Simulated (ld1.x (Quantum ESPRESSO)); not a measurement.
# A PAW potential for boron, from input to tests

Task: generate the file, and judge it by its errors in other configurations, its logarithmic derivatives, its ghosts and its cutoff.

The numbers are computed with ld1.x (Quantum ESPRESSO) 7.5 (PBE, scalar-relativistic, spin-unpolarised reference atom).

## 1. The atom and the settings

The settings as typed:

| Item | Value |
| --- | --- |
| element | boron (B, Z = 5) |
| type | PAW |
| frozen core | [He] |
| valence charge | 3 |
| reference configuration | 2s2 2p1 |
| partial waves | 2s (bound): rcut 1.35, rcutus 1.80 bohr; 2s channel at 0.05 Ry: rcut 1.35, rcutus 1.80 bohr; 2p (bound): rcut 3.40, rcutus 3.60 bohr; 2p channel at 0.6 Ry: rcut 3.40, rcutus 3.60 bohr; 3d channel at 0.45 Ry: rcut 3.10, rcutus 4.05 bohr |
| local potential | all-electron potential smoothed inside 2.50 bohr (lloc = -1) |
| core correction | Bessel-smoothed model core inside 1.55 bohr |
| augmentation charge | BESSEL, radius 1.05 bohr |

## 2. Generation

File B.in:

```
 &input
   title='B', zed=5., rel=1, dft='PBE', iswitch=3,
   config='[He] 2s2 2p1 3d-2',
   nld=3, rlderiv=4.40, eminld=-3.0, emaxld=5.0, deld=0.02
 /
 &inputp
   pseudotype=3, lpaw=.true., tm=.true., lloc=-1, rcloc=2.50,
   nlcc=.true., new_core_ps=.true., rcore=1.55,
   which_augfun='BESSEL', rmatch_augfun=1.05,
   file_pseudopw='B.UPF', file_wfcaegen='ae.wfc', file_wfcncgen='nc.wfc', file_beta='beta', file_chi='chi', file_wfcusgen='us.wfc'
 /
5
2S  1  0   2.00   0.00  1.35  1.80  0.0
2S  1  0   0.00   0.05  1.35  1.80  0.0
2P  2  1   1.00   0.00  3.40  3.60  0.0
2P  2  1   0.00   0.60  3.40  3.60  0.0
3D  3  2  -2.00   0.45  3.10  4.05  0.0
 &test
   configts(1)='2s2 2p1'
 /
```

Run with:

```bash
$ ld1.x < B.in > B.out
```

Output in B.out (without the banner and most projector matrices):

```text
     Program LD1 v.7.5

     !!!!!!!!!!!!!!!!!!! WARNING !!!!!!!!!!!!!!!!!!!!!!!
     Message from routine ld1_readin:
     US requires at least two energies per channel 3D
     !!!!!!!!!!!!!!!!!!!!!!!!!!!!!!!!!!!!!!!!!!!!!!!!!!!
     --------------------------- All-electron run ----------------------------

     B
     scalar relativistic calculation

     atomic number is  5.00
     dft =PBE   lsd =0 sic =0 latt =0  beta=0.20 tr2=1.0E-14
     Exchange-correlation= PBE
                           (   1   4   3   4   0   0   0)
     mesh =1059 r(mesh) = 101.04461 a.u. xmin = -7.00 dx = 0.01250
     1 Ry =  13.60569312 eV, c = 137.03599908

     n l     nl                  e(Ry)          e(Ha)          e(eV)
     1 0     1S 1( 2.00)       -13.2731        -6.6366      -180.5900
     2 0     2S 1( 2.00)        -0.6941        -0.3470        -9.4431
     2 1     2P 1( 1.00)        -0.2651        -0.1326        -3.6070

     final scf error:  7.5E-15 reached in  32 iterations

     Etot =     -49.206684 Ry,     -24.603342 Ha,    -669.491037 eV

     Ekin =      49.037301 Ry,      24.518651 Ha,     667.186471 eV
     Encl =    -113.771076 Ry,     -56.885538 Ha,   -1547.934352 eV
     Eh   =      23.125741 Ry,      11.562870 Ha,     314.641731 eV
     Exc  =      -7.598649 Ry,      -3.799325 Ha,    -103.384887 eV

     normalization and overlap integrals

     s(1S/1S) =  1.000000  <r> =   0.3294  <r2> =    0.1474  r(max) =   0.2103
     s(2S/2S) =  1.000000  <r> =   1.9516  <r2> =    4.5978  r(max) =   1.5152
     s(2P/2P) =  1.000000  <r> =   2.3015  <r2> =    6.8902  r(max) =   1.5731

     ------------------------ End of All-electron run ------------------------

     --------------------- Generating PAW atomic setup --------------------

      Generating local potential from pseudized AE potential:
      Matching radius rcloc =   2.5000

      Local pseudo, rcloc= 2.498 Estimated cut-off energy=     3.91 Ry

      Computing core charge for nlcc:

       r > 1.55 : true rho core
      Core charge pseudized with two Bessel functions
      Integrated core pseudo-charge :   0.04
      Wfc-us  2S rcutus= 1.805  Estimated cut-off energy=    14.17 Ry
      Wfc-us  2S rcutus= 1.805  Estimated cut-off energy=    16.08 Ry
      Wfc-us  2P rcutus= 3.635  Estimated cut-off energy=     6.12 Ry
      Wfc-us  2P rcutus= 3.635  Estimated cut-off energy=    12.67 Ry
      Wfc-us  3D rcutus= 4.017  Estimated cut-off energy=     6.84 Ry

     Required augmentation: BESSEL   radius:    1.050000
     Suggested rho cutoff for augmentation:  89.29 Ry

     Estimated PAW energy =  -10.967327 Ryd

     The PAW screened D coefficients
     0.26803     0.20690     0.00000     0.00000     0.00000
     0.20690     0.15976     0.00000     0.00000     0.00000
     0.00000     0.00000    -0.25043    -0.04536     0.00000
     0.00000     0.00000    -0.04536    -0.87497     0.00000
     0.00000     0.00000     0.00000     0.00000    -0.00020

     The PAW descreened D coefficients (US)
     0.06941     0.04470     0.00000     0.00000     0.00000
     0.04470     0.02778     0.00000     0.00000     0.00000
     0.00000     0.00000     1.00090    -0.46196     0.00000
     0.00000     0.00000    -0.46196    -2.50117     0.00000
     0.00000     0.00000     0.00000     0.00000     0.02452

     ------------------- End of pseudopotential generation -------------------

     [... the all-electron block is printed once more ...]


     Computing logarithmic derivative in   4.41202
     Computing logarithmic derivative in   4.41202
     Computing the partial wave expansion
     R is outside the sphere for l=    0 j= 0.00
     R is outside the sphere for l=    0 j= 0.00
     R is outside the sphere for l=    1 j= 0.00
     R is outside the sphere for l=    1 j= 0.00
     R is outside the sphere for l=    2 j= 0.00

     ---------------------- Testing the pseudopotential ----------------------

     B
     scalar relativistic calculation

     atomic number is  5.00   valence charge is  3.00
     dft = SLA  PW   PBX  PBC   lsd =0 sic =0 latt =0  beta=0.20 tr2=1.0E-14
     mesh =1059 r(mesh) = 101.04461 xmin = -7.00 dx = 0.01250

     n l     nl             e AE (Ry)        e PS (Ry)    De AE-PS (Ry)
     1 0     2S   1( 2.00)       -0.69405       -0.69405        0.00000
     2 1     2P   1( 1.00)       -0.26511       -0.26511        0.00000

     eps = 8.3E-17  iter =  3

     Etot =     -49.206684 Ry,     -24.603342 Ha,    -669.491037 eV
     Etotps =   -10.967328 Ry,      -5.483664 Ha,    -149.218096 eV

     Ekin =       5.649067 Ry,       2.824533 Ha,      76.859465 eV
     Encl =     -13.016690 Ry,      -6.508345 Ha,    -177.101090 eV
     Ehrt =       3.998945 Ry,       1.999472 Ha,      54.408413 eV
     Ecxc =      -7.598649 Ry,      -3.799324 Ha,    -103.384884 eV
     (Ecc =      -0.013033 Ry,      -0.006517 Ha,      -0.177324 eV)

     ---------------------- End of pseudopotential test ----------------------
```

It took 0.55 s on 1 thread of Neoverse-V2, shared host. (Generation and the later configuration tests together.)

All-electron and pseudo partial waves u(r) = r·R(r), from the program's wave files:

| r (bohr) | 2p AE | 2p PS |
| --- | --- | --- |
| 0.202 | 0.0883 | 0.0106 |
| 0.405 | 0.2364 | 0.0417 |
| 0.607 | 0.3706 | 0.0900 |
| 0.810 | 0.4749 | 0.1518 |
| 1.012 | 0.5502 | 0.2208 |
| 1.215 | 0.5983 | 0.2919 |
| 1.418 | 0.6222 | 0.3589 |
| 1.620 | 0.6269 | 0.4164 |
| 1.822 | 0.6175 | 0.4611 |
| 2.025 | 0.5980 | 0.4908 |
| 2.228 | 0.5715 | 0.5047 |
| 2.430 | 0.5410 | 0.5037 |
| 2.632 | 0.5082 | 0.4904 |
| 2.835 | 0.4744 | 0.4677 |
| 3.037 | 0.4408 | 0.4391 |
| 3.240 | 0.4080 | 0.4078 |
| 3.442 | 0.3766 | 0.3766 |
| 3.645 | 0.3467 | 0.3467 |
| 3.847 | 0.3186 | 0.3186 |
| 4.050 | 0.2922 | 0.2922 |
| 4.252 | 0.2677 | 0.2677 |
| 4.455 | 0.2448 | 0.2448 |
| 4.658 | 0.2236 | 0.2236 |
| 4.860 | 0.2041 | 0.2041 |
| 5.062 | 0.1861 | 0.1861 |
| 5.265 | 0.1694 | 0.1694 |

## 3. Testing the new file in other configurations

File B.test.in:

```
 &input
   title='B', zed=5., rel=1, dft='PBE', iswitch=2,
   config='[He] 2s2 2p1 3d-2'
 /
 &test
   file_pseudo='B.UPF', nconf=8,
   configts(1)='2s2 2p1',
   configts(2)='2s2 2p0',
   configts(3)='2s1 2p0',
   configts(4)='2s2 2p0.5',
   configts(5)='2s2 2p1.3',
   configts(6)='2s1 2p1',
   configts(7)='2s1 2p2',
   configts(8)='2s0 2p3'
 /
```

Run with:

```bash
$ ld1.x < B.test.in > B.test.out
```

B.test.out, the pseudopotential blocks:

```text
     ---------------------- Testing the pseudopotential ----------------------

     B
     scalar relativistic calculation

     atomic number is  5.00   valence charge is  3.00
     dft =SLA  PW   PBX  PBC   lsd =0 sic =0 latt =0  beta=0.20 tr2=1.0E-14
     mesh =1059 r(mesh) = 101.04461 xmin = -7.00 dx = 0.01250

     n l     nl             e AE (Ry)        e PS (Ry)    De AE-PS (Ry)
     1 0     2S   1( 2.00)       -0.69405       -0.69405        0.00000
     2 1     2P   1( 1.00)       -0.26511       -0.26511        0.00000

     eps = 8.3E-17  iter =  3

     Etot =     -49.206684 Ry,     -24.603342 Ha,    -669.491038 eV
     Etotps =   -10.967328 Ry,      -5.483664 Ha,    -149.218096 eV

     Ekin =       5.649067 Ry,       2.824533 Ha,      76.859465 eV
     Encl =     -13.016690 Ry,      -6.508345 Ha,    -177.101090 eV
     Ehrt =       3.998945 Ry,       1.999472 Ha,      54.408413 eV
     Ecxc =      -7.598649 Ry,      -3.799324 Ha,    -103.384884 eV
     (Ecc =      -0.013033 Ry,      -0.006517 Ha,      -0.177324 eV)

     ---------------------- End of pseudopotential test ----------------------
```

7 tests gave no usable energy difference (2s2 2p0; 2s1 2p0; 2s2 2p0.5; 2s2 2p1.3; others); the test run stopped with "negative rho".

## 4. Scattering by logarithmic derivatives

Taken from the files of the generation run. The phase is arctan(r·u′/u) with u = r·R, unwrapped, with energies in Ry. A pole is an energy at which the radial function vanishes at the test radius. The pseudo phase is shifted by a multiple of π to meet the all-electron one at the reference energy. Levels narrower than the energy grid can be missing from the poles. The last column is the largest difference on the grid between −1 and +1 Ry.

| channel | radius (bohr) | reference (Ry) | poles AE | poles PS | window around the reference with phases within 0.05 rad (Ry) | largest difference near zero (rad) |
| --- | --- | --- | --- | --- | --- | --- |
| s | 4.41 | -0.69 | -0.66, 1.24, 4.18 | -0.66, 1.24, 4.18 | the whole range | 0.000 |
| p | 4.41 | -0.27 | -0.19, 1.40, 4.05 | -0.19, 1.29, 3.61 | below 1.4 | 0.009 |
| d | 4.41 | 0.45 | 1.05, 3.19 | 1.07, 2.02 | below 1.6 | 0.007 |

Phases (rad) along the scan:

| E (Ry) | p AE | p PS | d AE | d PS |
| --- | --- | --- | --- | --- |
| -3.00 | 1.438 | 1.438 | 1.443 | 1.443 |
| -2.52 | 1.425 | 1.425 | 1.432 | 1.433 |
| -2.04 | 1.409 | 1.408 | 1.418 | 1.418 |
| -1.56 | 1.383 | 1.382 | 1.398 | 1.399 |
| -1.08 | 1.340 | 1.338 | 1.369 | 1.369 |
| -0.60 | 1.222 | 1.218 | 1.315 | 1.316 |
| -0.12 | -1.704 | -1.708 | 1.185 | 1.186 |
| 0.36 | -2.353 | -2.362 | 0.218 | 0.219 |
| 0.84 | -4.409 | -4.416 | -1.447 | -1.441 |
| 1.32 | -4.688 | -4.724 | -1.688 | -1.664 |
| 1.80 | -4.817 | -5.041 | -2.158 | -2.300 |
| 2.28 | -5.067 | -7.493 | -4.392 | -4.983 |
| 2.76 | -7.267 | -7.752 | -4.633 | -6.787 |
| 3.24 | -7.718 | -7.822 | -4.719 | -7.606 |
| 3.72 | -7.814 | -7.862 | -4.792 | -7.738 |
| 4.20 | -7.870 | -7.894 | -4.923 | -7.796 |
| 4.68 | -7.925 | -7.924 | -6.211 | -7.832 |

## 5. Cutoff and ghost test in a Bessel basis

This step uses the generator's waves and projectors in a separate script. Basis: spherical Bessel functions vanishing at 20 bohr, q² up to the cutoff; potential fixed at the reference.

All-electron valence levels (Ry): 2s -0.6940, 2p -0.2651. The lowest levels of each channel (Ry) by cutoff; the last column sums, over occupied levels, occupation times the distance from the level at 400 Ry. A positive value at high cutoff is not a bound level.

| cutoff (Ry) | s #1 | p #1 | d #1 | f #1 | Σ f·Δε (mRy) |
| --- | --- | --- | --- | --- | --- |
| 6 | -0.6917 | -0.2650 | 0.0662 | 0.1130 | 4.7 |
| 8 | -0.6935 | -0.2651 | 0.0662 | 0.1130 | 1.2 |
| 10 | -0.6938 | -0.2651 | 0.0662 | 0.1130 | 0.6 |
| 12 | -0.6939 | -0.2651 | 0.0662 | 0.1130 | 0.4 |
| 15 | -0.6940 | -0.2651 | 0.0662 | 0.1130 | 0.2 |
| 400 | -0.6941 | -0.2651 | 0.0662 | 0.1130 | 0.0 |

The sum stays within 10 mRy from 6 Ry or less and within 1 mRy from 10 Ry. The sum leaves out empty levels, which can need more. Ghost test: no level below the all-electron spectrum of its channel (s, p, d, f tested).

## 6. Outcome

| quantity | value |
| --- | --- |
| cutoffs for 10 and 1 mRy, occupied levels | 6 Ry or less and 10 Ry |
| bound ghosts | none found |
| configuration tests | no usable energy difference |
| largest phase difference near zero energy, channels read | 0.009 rad |
| lowest eigenvalue of the overlap (Bessel basis) | 0.189 (p) |

The test run broke off, so later configurations gave nothing; no test gave an energy difference. The slowest occupied level is 2s: taken alone it needs 8 Ry to come within 1 mRy, against 6 Ry or less for 2p. No bound ghost shows below the valence levels. Near zero energy the phases of the channels with partial waves agree within 0.009 rad.
